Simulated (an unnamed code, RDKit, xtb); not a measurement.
# C4H6O3S2: which of the isomers drawn lies lowest?, part 2 of 2

Which of a sample of isomers of C4H6O3S2 is the most stable in the gas at 298.15 K, and what are its properties? The sample is small against all isomers, and the most stable one of this formula need not be in it.

xtb, the unnamed code and PySCF; isolated molecules. Earlier steps stand in the parts before.

## Step 10: c676c at MP2/def2-TZVPP

input.yaml

```yaml
crystal:
  periodic: [false, false, false]
  atoms:
    - {symbol: C, position_ang: [-1.960369, 0.593182, -0.194377]}
    - {symbol: C, position_ang: [-0.287276, 0.199076, 2.005110]}
    - {symbol: C, position_ang: [1.797392, -1.047480, 1.937250]}
    - {symbol: C, position_ang: [2.796461, -0.228657, 1.125745]}
    - {symbol: O, position_ang: [0.801334, -0.299966, 2.615543]}
    - {symbol: O, position_ang: [3.593891, -0.744841, 0.387373]}
    - {symbol: O, position_ang: [2.717652, 1.085213, 1.360617]}
    - {symbol: S, position_ang: [-0.416525, -0.227674, 0.279041]}
    - {symbol: S, position_ang: [-1.363241, 1.095811, 2.851768]}
    - {symbol: H, position_ang: [-1.880725, 1.675861, -0.030767]}
    - {symbol: H, position_ang: [-2.093068, 0.370042, -1.262881]}
    - {symbol: H, position_ang: [-2.798809, 0.195397, 0.392090]}
    - {symbol: H, position_ang: [1.369255, -1.820258, 1.278736]}
    - {symbol: H, position_ang: [2.367585, -1.561443, 2.726067]}
    - {symbol: H, position_ang: [3.392188, 1.516046, 0.806742]}
basis:
  gaussian: {orbitals: def2-TZVPP}
correlation: {method: mp2, frozen_orbitals: {O: 1, S: 5, C: 1, H: 0}}
```

Command:

```
$ dft run input.yaml --threads 4 --pin off --max-ram 7830MiB --events-out events.jsonl --progress --plain --runs-dir runs
```

The program printed:

```text
Warning: RAYON_NUM_THREADS=4 ignored (pool sized by the plan → 4); use --threads N
Functional definition: HF
  name "HF"
  exchange = exact_x
  correlation = 0
2352 factors; integrals over basis functions are off by at most 1.1e-3 eV
mean field evaluation 1: about -31960.4378 eV, gradient 5.3e1 eV
mean field evaluation 2: about -31961.0266 eV, gradient 5.3e1 eV
mean field evaluation 4: about -31967.2256 eV, gradient 6.7e0 eV
mean field evaluation 8: about -31967.4035 eV, gradient 8.2e-1 eV
mean field evaluation 16: about -31967.4084 eV, gradient 1.7e-6 eV
mean field -31967.40842580 eV, -1174.7805913606 hartree, gradient 1.6e-6 eV, S^2 0.000000; 0 other end points of the search recorded, 0 dependent functions left out
17 core orbitals not correlated: weight in the atoms' cores, before any rotation towards them, 1.000 or more for the frozen orbitals, at most 0.000 for the correlated occupied ones
reference -31967.40842580 eV, -1174.7805913606 hartree; 26, 26 occupied and 342, 342 virtual orbitals, 2352 factors
second order -46.27045547 eV of doubles, -0.00000000 eV of singles
Total energy: -32013.67888127 eV, -1176.4809992358 hartree
```

It took 14 s on 4 threads of Arm Neoverse V2, shared host; peak memory 1.6 GiB.

## Step 11: c106a at CCSD(T)/def2-SVP

input.yaml

```yaml
crystal:
  periodic: [false, false, false]
  atoms:
    - {symbol: C, position_ang: [-2.171291, -0.443111, 1.456340]}
    - {symbol: C, position_ang: [-1.372423, 0.145350, 0.326503]}
    - {symbol: C, position_ang: [-1.780501, 0.218333, -0.957235]}
    - {symbol: C, position_ang: [0.668293, 1.230677, -1.672775]}
    - {symbol: O, position_ang: [0.564206, 1.825301, -0.400278]}
    - {symbol: O, position_ang: [1.209626, -0.319924, 0.779035]}
    - {symbol: O, position_ang: [0.083423, 1.589686, 2.014367]}
    - {symbol: S, position_ang: [-0.995813, 0.868035, -2.380269]}
    - {symbol: S, position_ang: [0.227800, 0.758715, 0.833756]}
    - {symbol: H, position_ang: [-3.144786, -0.797395, 1.087341]}
    - {symbol: H, position_ang: [-1.643489, -1.297356, 1.912573]}
    - {symbol: H, position_ang: [-2.338593, 0.304342, 2.247949]}
    - {symbol: H, position_ang: [-2.784617, -0.153009, -1.192285]}
    - {symbol: H, position_ang: [1.258721, 0.302067, -1.626853]}
    - {symbol: H, position_ang: [1.149655, 1.953212, -2.345271]}
basis:
  gaussian:
    orbitals: def2-SVP
correlation:
  method: ccsd_t
  frozen_orbitals: {O: 1, S: 5, C: 1, H: 0}
```

Command:

```
$ dft run input.yaml --threads 4 --pin off --max-ram 7830MiB --events-out events.jsonl --progress --plain --runs-dir runs
```

The program printed, shortened:

```text
Warning: RAYON_NUM_THREADS=4 ignored (pool sized by the plan → 4); use --threads N
[... 2 set-up lines as earlier in the session ...]
[...]
1597 factors; integrals over basis functions are off by at most 1.2e-3 eV
[...]
mean field -31944.12462659 eV, -1173.9249275218 hartree, gradient 2.3e-6 eV, S^2 0.000000; 0 other end points of the search recorded, 0 dependent functions left out; unrestricted orbitals would lower it
17 core orbitals not correlated: weight in the atoms' cores, before any rotation towards them, 1.000 or more for the frozen orbitals, at most 0.000 for the correlated occupied ones
reference -31944.12462659 eV, -1173.9249275218 hartree; 26, 26 occupied and 121, 121 virtual orbitals, 1597 factors
second order -37.30918760 eV of doubles, -0.00000000 eV of singles
cycle   1  -37.22212337 eV  change    8.7e-2 eV  update   1.7e-1
[...]
cycle  10  -38.61009510 eV  change   -4.1e-5 eV  update   2.3e-5
perturbative correction -1.44300802 eV, -0.0530295668 hartree
Total energy: -31984.17772971 eV, -1175.3968519126 hartree
```

Wall time 66 s (4 threads of Arm Neoverse V2, shared host); peak memory 1.8 GiB.

For c106a, c487b the log finds that unrestricted Hartree-Fock orbitals lie lower, a sign to watch the closed-shell reference there.

## Step 12: The ranking

Energies in kcal/mol from c676c; G adds the thermal terms to the CCSD(T)/def2-SVP + MP2/def2-TZVPP - MP2/def2-SVP energy. The columns left of the relaxed level are at the tight-binding geometries.

```csv
label,SMILES,spin,GFN2-xTB,HF/STO-3G,r2SCAN-D4/def2-SVP,B3LYP/def2-SVP,HF/def2-SVP,MP2/def2-SVP,CCSD(T)/def2-SVP + MP2/def2-TZVPP - MP2/def2-SVP,G,share at equilibrium,T1
c676c,CSC(=S)OCC(=O)O,singlet,0.0,0.0,0.0,0.0,0.0,0.0,0.0,0.0,100.0 %,0.017
c106a,CC1=CSCOS1(=O)=O,singlet,3.0,239.5,61.3,67.2,80.1,64.0,23.5,26.0,< 0.1 %,0.016
c487b,C/C=C1/COS(=O)(=O)S1,singlet,-11.6,238.2,64.4,67.2,84.4,65.9,25.2,28.3,< 0.1 %,0.017
```

Lowest found: c676c, `CSC(=S)OCC(=O)O`, a singlet. Bond lengths: C3–C4 1.526 Å, C2–O5 1.344 Å, C3–O5 1.418 Å, C4–O6 1.203 Å, C4–O7 1.337 Å, C1–S8 1.811 Å, C2–S8 1.783 Å, C2–S9 1.637 Å, C1–H10 1.098 Å, C1–H11 1.100 Å, C1–H12 1.098 Å, C3–H13 1.102 Å, C3–H14 1.101 Å, O7–H15 0.973 Å. Some angles: C3–C4–O6 122.0°, C3–C4–O7 113.3°, O6–C4–O7 124.6°, C4–C3–O5 115.6°, C2–O5–C3 123.2°, O5–C2–S8 114.2°, O5–C2–S9 120.1°, S8–C2–S9 125.8°, C1–S8–C2 101.9°, C4–C3–H13 108.2°.

```xyz
15

C    -1.9604    0.5932   -0.1944
C    -0.2873    0.1991    2.0051
C     1.7974   -1.0475    1.9372
C     2.7965   -0.2287    1.1257
O     0.8013   -0.3000    2.6155
O     3.5939   -0.7448    0.3874
O     2.7177    1.0852    1.3606
S    -0.4165   -0.2277    0.2790
S    -1.3632    1.0958    2.8518
H    -1.8807    1.6759   -0.0308
H    -2.0931    0.3700   -1.2629
H    -2.7988    0.1954    0.3921
H     1.3693   -1.8203    1.2787
H     2.3676   -1.5614    2.7261
H     3.3922    1.5160    0.8067
```

## Step 13: Outcome

This closing draws on all 2 parts.

```
                                 quantity                                                                    value
                   lowest structure found                                                 CSC(=S)OCC(=O)O, singlet
                            next finalist                     CC1=CSCOS1(=O)=O, singlet, 26.0 kcal/mol higher in G
share at equilibrium, among the finalists                                                                  100.0 %
                                   funnel  11 starts, 10 minima at GFN2-xTB, 7 screening runs, 3 relaxed, 3 ranked
```

What this shows: The search ends on `CSC(=S)OCC(=O)O`. The margin of 26.0 kcal/mol over the next finalist is beyond the usual error of the last level; it says nothing of structures that weren't ranked. HF/STO-3G, r2SCAN-D4/def2-SVP, B3LYP/def2-SVP, HF/def2-SVP and MP2/def2-SVP already put its bonding pattern lowest among the structures in one piece; GFN2-xTB favours the singlet C/C=C1/COS(=O)(=O)S1. One minimum inside the window was never screened. Lowest found is not proven lowest: the search is finite, and each finalist counts with one conformer. Only 5 drawn patterns were tried, so whole families of isomers are missing, and the result ranks this sample alone.
